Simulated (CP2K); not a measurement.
**C3H4Se (SMILES C1=C[Se]C1) at 3 levels**

Aim: a comparison of 3 runs (PM3, GFN2-xTB, GFN0-xTB) of C3H4Se. 

The results are computed with CP2K 2026.2.

1 further run of the same task is left out (set aside as unsound or not needed).

### Step 1. The system as given

C3H4Se: 8 atoms, total charge 0, spin state singlet. As SMILES, `C1=C[Se]C1`. Geometry: a GFN2-xTB relaxation, a rough one for these elements and not checked as a minimum.

Bond lengths: C1–C2 1.330 Å, C2–Se3 1.915 Å, C1–C4 1.495 Å, Se3–C4 2.000 Å, C1–H5 1.077 Å, C2–H6 1.075 Å, C4–H7 1.089 Å, C4–H8 1.088 Å. Some angles: C1–C2–Se3 98.5°, C2–C1–C4 103.1°, C2–Se3–C4 68.9°, C1–C4–Se3 89.6°, C1–C2–H6 133.4°, Se3–C2–H6 128.1°, C2–C1–H5 130.4°, C4–C1–H5 126.5°, C1–C4–H7 115.5°, C1–C4–H8 115.4°.

### Step 2. Energy and forces at PM3 (run 1)

qs.inp

```
&FORCE_EVAL
    METHOD QUICKSTEP
    &DFT
        CHARGE 0
        MULTIPLICITY 1
        &QS
            METHOD PM3
            EPS_DEFAULT 1.0E-10
            &SE
                &COULOMB
                    CUTOFF [angstrom] 50
                    RC_RANGE [angstrom] 0
                &END COULOMB
                &EXCHANGE
                    CUTOFF [angstrom] 50
                    RC_RANGE [angstrom] 0
                &END EXCHANGE
            &END SE
        &END QS
        &POISSON
            PERIODIC NONE
            POISSON_SOLVER ANALYTIC
        &END POISSON
        &SCF
            SCF_GUESS ATOMIC
            EPS_SCF 1.0E-06
            MAX_SCF 81
            ADDED_MOS 8
            &DIAGONALIZATION
                ALGORITHM STANDARD
            &END DIAGONALIZATION
            &MIXING
                METHOD DIRECT_P_MIXING
                ALPHA 0.1
            &END MIXING
        &END SCF
        &PRINT
            &MOMENTS
                PERIODIC F
                REFERENCE COM
                MAX_MOMENT 1
            &END MOMENTS
            &MO ON
                ENERGIES T
                OCCUPATION_NUMBERS T
                NDIGITS 6
                &EACH
                    QS_SCF 0
                &END EACH
                ADD_LAST NUMERIC
            &END MO
            &HIRSHFELD OFF
            &END HIRSHFELD
        &END PRINT
    &END DFT
    &SUBSYS
        &CELL
            ABC [angstrom] 18.8 19.2 18.4
            PERIODIC NONE
        &END CELL
        &COORD
            C      8.855280    10.093985     9.415120
            C     10.037780    10.327755     9.977900
            Se    10.775660     8.567335     9.827430
            C      8.929160     8.642435     9.063810
            H      8.024340    10.754725     9.236300
            H     10.493210    11.204505    10.401110
            H      8.237060     7.995495     9.599830
            H      8.917200     8.418045     7.998890
        &END COORD
    &END SUBSYS
    &PRINT
        &FORCES ON
        &END FORCES
    &END PRINT
&END FORCE_EVAL
&GLOBAL
    PROJECT qs
    RUN_TYPE ENERGY_FORCE
    PRINT_LEVEL MEDIUM
&END GLOBAL
```

Command:

```bash
$ OMP_NUM_THREADS=1 cp2k.psmp qs.inp > qs.out
```

Standard output:

```text
CP2K| version string:                                       CP2K version 2026.2
[...]
 GLOBAL| Method name                                                        CP2K
[...]
 GLOBAL| Run type                                                   ENERGY_FORCE
[...]
                             - Atoms:                                          8
[...]
                             - Spherical basis functions:                     20
[...]
 Number of electrons:                                                         22
[...]
     1 P_Mix/Diag. 0.10E+00    0.0     0.77160591       -17.1348826402 -1.71E+01
[...]
    34 DIIS/Diag.  0.57E-07    0.0     0.00000012       -22.4548772988 -3.87E-12
  *** SCF run converged in    34 steps ***
  Core-core repulsion energy [eV]:                           1207.38988002776705
  Core Hamiltonian energy [eV]:                              -938.22857261612296
  Two-electron integral energy [eV]:                        -1760.37918608238965
  Electronic energy [eV]:                                   -1818.41816565731801
  Total energy [eV]:                                         -611.02828562955062
  Atomic reference energy [eV]:                               612.38141625294338
  Heat of formation [kcal/mol]:                                31.20393593583865
[...]
 SE_DIPOLE| Moment [Debye]          1.80480979      -0.68015602       0.58803202
 SE_DIPOLE| Derivative [a.u.]       0.00000000       0.00000000       0.00000000
 ENERGY| Total FORCE_EVAL ( QS ) energy [hartree]            -22.454877298801172
 FORCES| Atomic forces [hartree/bohr]
 FORCES|   Atom     x               y               z               |f|
 FORCES|      1  7.63532492E-03 -1.62757578E-02 -1.09985020E-03   1.80113339E-02
 FORCES|      2  1.28934429E-02  1.49769200E-02  9.39909879E-03   2.18836025E-02
 FORCES|      3 -2.92445660E-03  1.91273271E-03 -7.21688741E-04   3.56816865E-03
 FORCES|      4 -7.01867664E-03 -4.29574855E-03 -4.01679201E-03   9.15695885E-03
 FORCES|      5 -6.09319111E-03  2.88405049E-03 -1.80291718E-03   6.97819715E-03
 FORCES|      6  8.27453616E-04  3.21312163E-03  1.22070891E-03   3.53538687E-03
 FORCES|      7 -3.65878059E-03 -1.82105940E-03  9.50686219E-04   4.19603825E-03
 FORCES|      8 -1.66111649E-03 -5.94259050E-04 -3.92924577E-03   4.30713642E-03
 FORCES| Sum     8.32667268E-17  1.94289029E-16  5.68989300E-16
 FORCES| Total atomic force                                       6.06984677E-16
[...]
```

Wall time 0.31 s (1 thread of Arm Neoverse V1, shared host).

### Step 3. The energy at GFN2-xTB (run 2)

molecule.inp

```
&global
 project_name molecule
 run_type ENERGY
 print_level MEDIUM
&end global
&force_eval
 method Quickstep
 &dft
  &qs
   method XTB
   eps_default 1.0E-10
   &xtb
    gfn_type TBLITE
    &tblite
     method GFN2
    &end tblite
    check_atomic_charges F
   &end xtb
  &end qs
  &poisson
   periodic NONE
   poisson_solver ANALYTIC
  &end poisson
  &scf
   scf_guess RANDOM
   eps_scf 1.0E-09
   max_scf 56
   added_mos 8
   &diagonalization
    algorithm STANDARD
   &end diagonalization
   &mixing
    method DIRECT_P_MIXING
    alpha 0.8
   &end mixing
   &smear ON
    method FERMI_DIRAC
    electronic_temperature [K] 300
   &end smear
  &end scf
  &print
   &moments
    periodic F
    reference COM
    max_moment 1
   &end moments
   &mo ON
    energies T
    occupation_numbers T
    ndigits 6
    &each
     qs_scf 0
    &end each
    add_last NUMERIC
   &end mo
   &hirshfeld OFF
   &end hirshfeld
  &end print
 &end dft
 &subsys
  &cell
   abc 18.8 19.2 18.4
   periodic NONE
  &end cell
  &coord
   C     -0.428430     0.593450    -0.024930
   C      0.754070     0.827220     0.537850
   Se     1.491950    -0.933200     0.387380
   C     -0.354550    -0.858100    -0.376240
   H     -1.259370     1.254190    -0.203750
   H      1.209500     1.703970     0.961060
   H     -1.046650    -1.505040     0.159780
   H     -0.366510    -1.082490    -1.441160
  &end coord
  &topology
   &center_coordinates
   &end center_coordinates
  &end topology
 &end subsys
&end force_eval
```

Command:

```bash
$ OMP_NUM_THREADS=1 cp2k.psmp -i molecule.inp -o molecule.out
```

Standard output:

```text
CP2K| version string:                                       CP2K version 2026.2
[...]
 GLOBAL| Method name                                                        CP2K
[...]
 GLOBAL| Run type                                                         ENERGY
[...]
                             - Atoms:                                          8
[...]
                             - Spherical basis functions:                     25
[...]
 Number of electrons:                                                         22
[...]
  *** SCF run converged in    23 steps ***
[...]
  Fermi energy:                                                -0.28321425400450
[...]
 TB_DIPOLE| Moment [Debye]         -1.18865735       0.38534764      -0.40351769
 TB_DIPOLE| Derivative [a.u.]       0.00000000       0.00000000       0.00000000
[...]
 ENERGY| Total FORCE_EVAL ( QS ) energy [hartree]            -11.570089518898229
[...]
```

Wall time 0.3 s (1 thread of Arm Neoverse V1, shared host).

### Step 4. Energy and forces at GFN0-xTB (run 3)

job.inp

```
&GLOBAL
  PROJECT job
  RUN_TYPE ENERGY_FORCE
  PRINT_LEVEL MEDIUM
&END GLOBAL
&FORCE_EVAL
  METHOD Quickstep
  &DFT
    CHARGE 0
    MULTIPLICITY 1
    &QS
      METHOD XTB
      EPS_DEFAULT 1.0E-10
      &XTB
        GFN_TYPE 0
        CHECK_ATOMIC_CHARGES F
      &END XTB
    &END QS
    &POISSON
      PERIODIC NONE
      POISSON_SOLVER ANALYTIC
    &END POISSON
    &SCF
      SCF_GUESS ATOMIC
      EPS_SCF 1.0E-06
      MAX_SCF 150
      ADDED_MOS 2
      &DIAGONALIZATION
        ALGORITHM STANDARD
      &END DIAGONALIZATION
      &MIXING
        METHOD DIRECT_P_MIXING
        ALPHA 0.4
      &END MIXING
      &SMEAR ON
        METHOD FERMI_DIRAC
        ELECTRONIC_TEMPERATURE [K] 300
      &END SMEAR
    &END SCF
    &PRINT
      &MOMENTS
        PERIODIC F
        REFERENCE COM
        MAX_MOMENT 1
      &END MOMENTS
      &MO ON
        ENERGIES T
        OCCUPATION_NUMBERS T
        NDIGITS 6
        &EACH
          QS_SCF 0
        &END EACH
        ADD_LAST NUMERIC
      &END MO
      &HIRSHFELD OFF
      &END HIRSHFELD
    &END PRINT
  &END DFT
  &SUBSYS
    &CELL
      ABC [angstrom] 14.8 15.2 14.4
      PERIODIC NONE
    &END CELL
    &COORD
      UNIT bohr
      C     -0.8096154     1.1214580    -0.0471109
      C      1.4249858     1.5632192     1.0163892
      Se     2.8193769    -1.7634924     0.7320421
      C     -0.6700024    -1.6215740    -0.7109906
      H     -2.3798644     2.3700756    -0.3850317
      H      2.2856237     3.2200366     1.8161402
      H     -1.9778818    -2.8441134     0.3019404
      H     -0.6926035    -2.0456096    -2.7233977
    &END COORD
    &TOPOLOGY
      &CENTER_COORDINATES
      &END CENTER_COORDINATES
    &END TOPOLOGY
  &END SUBSYS
  &PRINT
    &FORCES ON
    &END FORCES
  &END PRINT
&END FORCE_EVAL
```

Command:

```bash
$ OMP_NUM_THREADS=1 cp2k.psmp -i job.inp > job.out 2>&1
```

Standard output:

```text
CP2K| version string:                                       CP2K version 2026.2
[...]
 GLOBAL| Method name                                                        CP2K
[...]
 GLOBAL| Run type                                                   ENERGY_FORCE
[...]
                             - Atoms:                                          8
[...]
                             - Spherical basis functions:                     29
[...]
 Number of electrons:                                                         22
[...]
  Fermi energy:                                                -0.31464121707399
[...]
 TB_DIPOLE| Moment [Debye]         -1.24705126       0.41269327      -0.42060052
 TB_DIPOLE| Derivative [a.u.]       0.00000000       0.00000000       0.00000000
[...]
 ENERGY| Total FORCE_EVAL ( QS ) energy [hartree]            -11.735373868999874
 FORCES| Atomic forces [hartree/bohr]
 FORCES|   Atom     x               y               z               |f|
 FORCES|      1  3.61419842E-03  4.31483635E-03  2.63106646E-03   6.21311143E-03
 FORCES|      2 -4.48592458E-03  7.70508900E-04 -1.71898099E-03   4.86539813E-03
 FORCES|      3  1.60029772E-03 -3.36201797E-03 -1.96837242E-04   3.72865425E-03
 FORCES|      4  7.38135559E-04 -6.31063763E-03 -1.26791516E-03   6.47893512E-03
 FORCES|      5 -2.38917355E-03  1.35411361E-03 -6.44036704E-04   2.82073699E-03
 FORCES|      6  4.86181427E-04  8.41178497E-04  4.53313614E-04   1.07212260E-03
 FORCES|      7  9.16459280E-04  1.63145548E-03 -1.19464006E-03   2.22006970E-03
 FORCES|      8 -4.80174268E-04  7.60562765E-04  1.93803008E-03   2.13658224E-03
 FORCES| Sum    -4.02347426E-16  1.33248447E-16  1.36609474E-16
 FORCES| Total atomic force                                       4.45309722E-16
[...]
```

It took 0.26 s on 1 thread of Arm Neoverse V1, shared host.

### Step 5. Overview of the runs

```
run     level      task  SCF convergence threshold  energy (Eh)  dipole moment (D)  HOMO energy (eV)  LUMO energy (eV)  wall time
  1       PM3  gradient                      1e-06   -22.454877               2.02             -9.07             -0.98     0.31 s
  2  GFN2-xTB    energy                      1e-09   -11.570090               1.31             -9.88             -6.81      0.3 s
  3  GFN0-xTB  gradient                      1e-06   -11.735374               1.38            -10.79             -7.67     0.26 s
```

### Step 6. Results

| quantity | value |
| --- | --- |
| run 3: total energy | -11.73537 Eh |
| run 3: dipole moment (from atomic charges alone) | 1.38 D |
| run 3: HOMO energy | -10.79 eV |
| run 3: LUMO energy | -7.67 eV |
| run 3: HOMO–LUMO gap | 3.12 eV |
| run 3: dispersion energy | -4.84 kJ/mol |
| run 3: largest force on an atom | 0.333 eV/Å |

What this shows: The dipole moment (its size) runs from 1.31 D (GFN2-xTB) to 2.02 D (PM3). Some of these are taken from atomic charges alone. The HOMO–LUMO gap runs from 3.07 eV (GFN2-xTB) to 8.09 eV (PM3). Force-field and semi-empirical energies have zeros of their own, so their totals don't compare. All runs together took 0.87 s, the longest 0.31 s.
